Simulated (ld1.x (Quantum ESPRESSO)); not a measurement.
# Pseudopotential generation for zinc: ultrasoft, PBE

Task: generate the file, and judge it by its errors in other configurations, its logarithmic derivatives, its ghosts and its cutoff.

Method: ld1.x (Quantum ESPRESSO) 7.5, PBE, scalar-relativistic.

## (1) Settings

Typed settings, in words:

| Quantity | Value |
| --- | --- |
| element | zinc (Zn, Z = 30) |
| type | ultrasoft |
| frozen core | [Ne] |
| valence charge | 20 |
| reference configuration | 3s2 3p6 3d10 4s2 4p0 |
| partial waves | 3s (bound): rcut 0.90, rcutus 1.25 bohr; 4s (bound): rcut 0.90, rcutus 1.25 bohr; 3p (bound): rcut 1.00, rcutus 1.10 bohr; 4p (bound, empty): rcut 1.00, rcutus 1.10 bohr; 3d (bound): rcut 1.00, rcutus 1.10 bohr; 3d channel at 2.95 Ry: rcut 1.00, rcutus 1.10 bohr |
| local potential | all-electron potential smoothed inside 1.10 bohr (lloc = -2) |
| core correction | not asked for |
| augmentation charge | built from norm-conserving waves at rcut, not smoothed further |

The outer shells as boxes (Hund's rule for the drawing; the calculation is spin-unpolarised):

```
[Ne] core
3s [↑↓]
3p [↑↓][↑↓][↑↓]
3d [↑↓][↑↓][↑↓][↑↓][↑↓]
4s [↑↓]
4p [  ][  ][  ]
```

## (2) The generation run

File Zn.in:

```
 &input
   title='Zn', zed=30., rel=1, dft='PBE', iswitch=3,
   config='[Ar] 3d10 4s2 4p0',
   nld=3, rlderiv=1.35, eminld=-11.0, emaxld=5.0, deld=0.04
 /
 &inputp
   pseudotype=3, tm=.true., lloc=-2, rcloc=1.10,
   nlcc=.false.,
   file_pseudopw='Zn.UPF', file_wfcaegen='ae.wfc', file_wfcncgen='nc.wfc', file_beta='beta', file_chi='chi', file_wfcusgen='us.wfc'
 /
6
3S  1  0   2.00   0.00  0.90  1.25  0.0
4S  2  0   2.00   0.00  0.90  1.25  0.0
3P  2  1   6.00   0.00  1.00  1.10  0.0
4P  3  1   0.00   0.00  1.00  1.10  0.0
3D  3  2  10.00   0.00  1.00  1.10  0.0
3D  3  2   0.00   2.95  1.00  1.10  0.0
 &test
   configts(1)='3s2 3p6 3d10 4s2 4p0'
 /
```

Run with:

```sh
ld1.x < Zn.in > Zn.out
```

Output in Zn.out (without the banner and most projector matrices):

```text
     Program LD1 v.7.5
     --------------------------- All-electron run ----------------------------

     Zn
     scalar relativistic calculation

     atomic number is 30.00
     dft =PBE   lsd =0 sic =0 latt =0  beta=0.20 tr2=1.0E-14
     Exchange-correlation= PBE
                           (   1   4   3   4   0   0   0)
     mesh =1201 r(mesh) =  99.36527 a.u. xmin = -7.00 dx = 0.01250
     1 Ry =  13.60569312 eV, c = 137.03599908

     n l     nl                  e(Ry)          e(Ha)          e(eV)
     1 0     1S 1( 2.00)      -700.1289      -350.0645     -9525.7391
     2 0     2S 1( 2.00)       -85.1358       -42.5679     -1158.3320
     2 1     2P 1( 6.00)       -73.7947       -36.8974     -1004.0284
     3 0     3S 1( 2.00)        -9.4984        -4.7492      -129.2320
     3 1     3P 1( 6.00)        -6.1299        -3.0650       -83.4022
     3 2     3D 1(10.00)        -0.7453        -0.3726       -10.1401
     4 0     4S 1( 2.00)        -0.4394        -0.2197        -5.9784
     4 1     4P 1( 0.00)        -0.0820        -0.0410        -1.1157

     final scf error:  2.0E-15 reached in  27 iterations

     Etot =   -3592.040867 Ry,   -1796.020433 Ha,  -48872.205716 eV

     Ekin =    3649.231452 Ry,    1824.615726 Ha,   49650.323265 eV
     Encl =   -8655.752198 Ry,   -4327.876099 Ha, -117767.508157 eV
     Eh   =    1557.506062 Ry,     778.753031 Ha,   21190.949512 eV
     Exc  =    -143.026182 Ry,     -71.513091 Ha,   -1945.970336 eV

     normalization and overlap integrals

     s(1S/1S) =  1.000000  <r> =   0.0503  <r2> =    0.0034  r(max) =   0.0329
     s(2S/2S) =  1.000000  <r> =   0.2262  <r2> =    0.0604  r(max) =   0.1894
     s(2P/2P) =  1.000000  <r> =   0.1983  <r2> =    0.0482  r(max) =   0.1513
     s(3S/3S) =  1.000000  <r> =   0.6810  <r2> =    0.5360  r(max) =   0.5908
     s(3P/3P) =  1.000000  <r> =   0.7133  <r2> =    0.6015  r(max) =   0.5908
     s(3D/3D) =  1.000000  <r> =   0.9115  <r2> =    1.1324  r(max) =   0.5691
     s(4S/4S) =  1.000000  <r> =   2.6547  <r2> =    8.2934  r(max) =   2.0882
     s(4P/4P) =  1.000000  <r> =   4.3426  <r2> =   23.2889  r(max) =   3.0765

     ------------------------ End of All-electron run ------------------------

     --------------------- Generating US pseudopotential ---------------------

      Generating local potential from pseudized AE potential:
      Matching radius rcloc =   1.1000
      Enforcing V''(0)=0 (lloc=-2)

      Local pseudo, rcloc= 1.104 Estimated cut-off energy=    26.22 Ry

      Wfc   3S  rcut= 0.904  Using Troullier-Martins method
      Wfc-us  3S rcutus= 1.251  Estimated cut-off energy=    35.41 Ry

      Wfc   4S  rcut= 0.904  Using Troullier-Martins method
      Wfc-us  4S rcutus= 1.251  Estimated cut-off energy=    72.98 Ry

      Wfc   3P  rcut= 0.999  Using Troullier-Martins method
      Wfc-us  3P rcutus= 1.104  Estimated cut-off energy=    68.43 Ry

      Wfc   4P  rcut= 0.999  Using Troullier-Martins method
      Wfc-us  4P rcutus= 1.104  Estimated cut-off energy=   124.72 Ry

      Wfc   3D  rcut= 0.999  Using Troullier-Martins method
      Wfc-us  3D rcutus= 1.104  Estimated cut-off energy=    94.71 Ry

      Wfc   3D  rcut= 0.999  Using Troullier-Martins method
      Wfc-us  3D rcutus= 1.104  Estimated cut-off energy=   155.26 Ry

     ------------------- End of pseudopotential generation -------------------

     [... the all-electron block is printed once more ...]


     Computing logarithmic derivative in   1.35672
     Computing logarithmic derivative in   1.35672
     Computing the partial wave expansion
     R is outside the sphere for l=    0 j= 0.00
     R is outside the sphere for l=    0 j= 0.00
     R is outside the sphere for l=    1 j= 0.00
     R is outside the sphere for l=    1 j= 0.00
     R is outside the sphere for l=    2 j= 0.00
     R is outside the sphere for l=    2 j= 0.00

     ---------------------- Testing the pseudopotential ----------------------

     Zn
     scalar relativistic calculation

     atomic number is 30.00   valence charge is 20.00
     dft =PBE   lsd =0 sic =0 latt =0  beta=0.20 tr2=1.0E-14
     mesh =1201 r(mesh) =  99.36527 xmin = -7.00 dx = 0.01250

     n l     nl             e AE (Ry)        e PS (Ry)    De AE-PS (Ry)
     1 0     3S   1( 2.00)       -9.49837       -9.66679        0.16842  !
     2 1     3P   1( 6.00)       -6.12995       -6.29586        0.16591  !
     3 2     3D   1(10.00)       -0.74529       -0.90024        0.15495  !
     2 0     4S   1( 2.00)       -0.43941       -0.37872       -0.06068  !
     3 1     4P   1( 0.00)       -0.08200       -0.07996       -0.00204

     eps = 9.8E-15  iter = 94

     Etot =   -3592.040867 Ry,   -1796.020433 Ha,  -48872.205716 eV
     Etotps =  -450.812689 Ry,    -225.406345 Ha,   -6133.619104 eV

     Ekin =     138.118565 Ry,      69.059283 Ha,    1879.198816 eV
     Encl =    -911.983908 Ry,    -455.991954 Ha,  -12408.173188 eV
     Ehrt =     396.534373 Ry,     198.267186 Ha,    5395.124986 eV
     Ecxc =     -41.424716 Ry,     -20.712358 Ha,    -563.611979 eV
     Epseu=     -32.057003 Ry,     -16.028501 Ha,    -436.157740 eV

     ---------------------- End of pseudopotential test ----------------------
```

It took 4.5 s on 1 thread of Neoverse-V1, shared host. This counts the later configuration tests of the new file too.

Partial waves on a coarse radial grid (AE all-electron, PS pseudo):

```tsv
r (bohr)	3s AE	3s PS	4p AE	4p PS
0.062	0.0462	0.2247	0.0636	-0.0099
0.125	-0.6462	0.4448	0.0921	-0.0383
0.188	-0.6468	0.6489	0.0561	-0.0802
0.250	-0.2264	0.8273	-0.0064	-0.1275
0.312	0.2966	0.9780	-0.0681	-0.1728
0.375	0.7574	1.0985	-0.1163	-0.2095
0.438	1.0839	1.1838	-0.1457	-0.2311
0.500	1.2710	1.2325	-0.1571	-0.2351
0.562	1.3481	1.2476	-0.1540	-0.2223
0.625	1.3431	1.2308	-0.1395	-0.1949
0.688	1.2824	1.1861	-0.1168	-0.1573
0.750	1.1900	1.1195	-0.0891	-0.1154
0.812	1.0809	1.0362	-0.0582	-0.0726
0.875	0.9644	0.9404	-0.0249	-0.0311
0.938	0.8495	0.8391	0.0089	0.0071
1.000	0.7425	0.7394	0.0421	0.0419
1.062	0.6440	0.6437	0.0746	0.0746
1.125	0.5538	0.5540	0.1065	0.1065
1.188	0.4736	0.4736	0.1371	0.1371
1.250	0.4043	0.4043	0.1657	0.1657
1.312	0.3439	0.3439	0.1928	0.1928
1.375	0.2909	0.2909	0.2188	0.2188
1.438	0.2454	0.2454	0.2431	0.2431
1.500	0.2071	0.2071	0.2656	0.2656
1.562	0.1745	0.1745	0.2865	0.2865
1.625	0.1463	0.1463	0.3064	0.3064
```

[end of part 1 of 2]
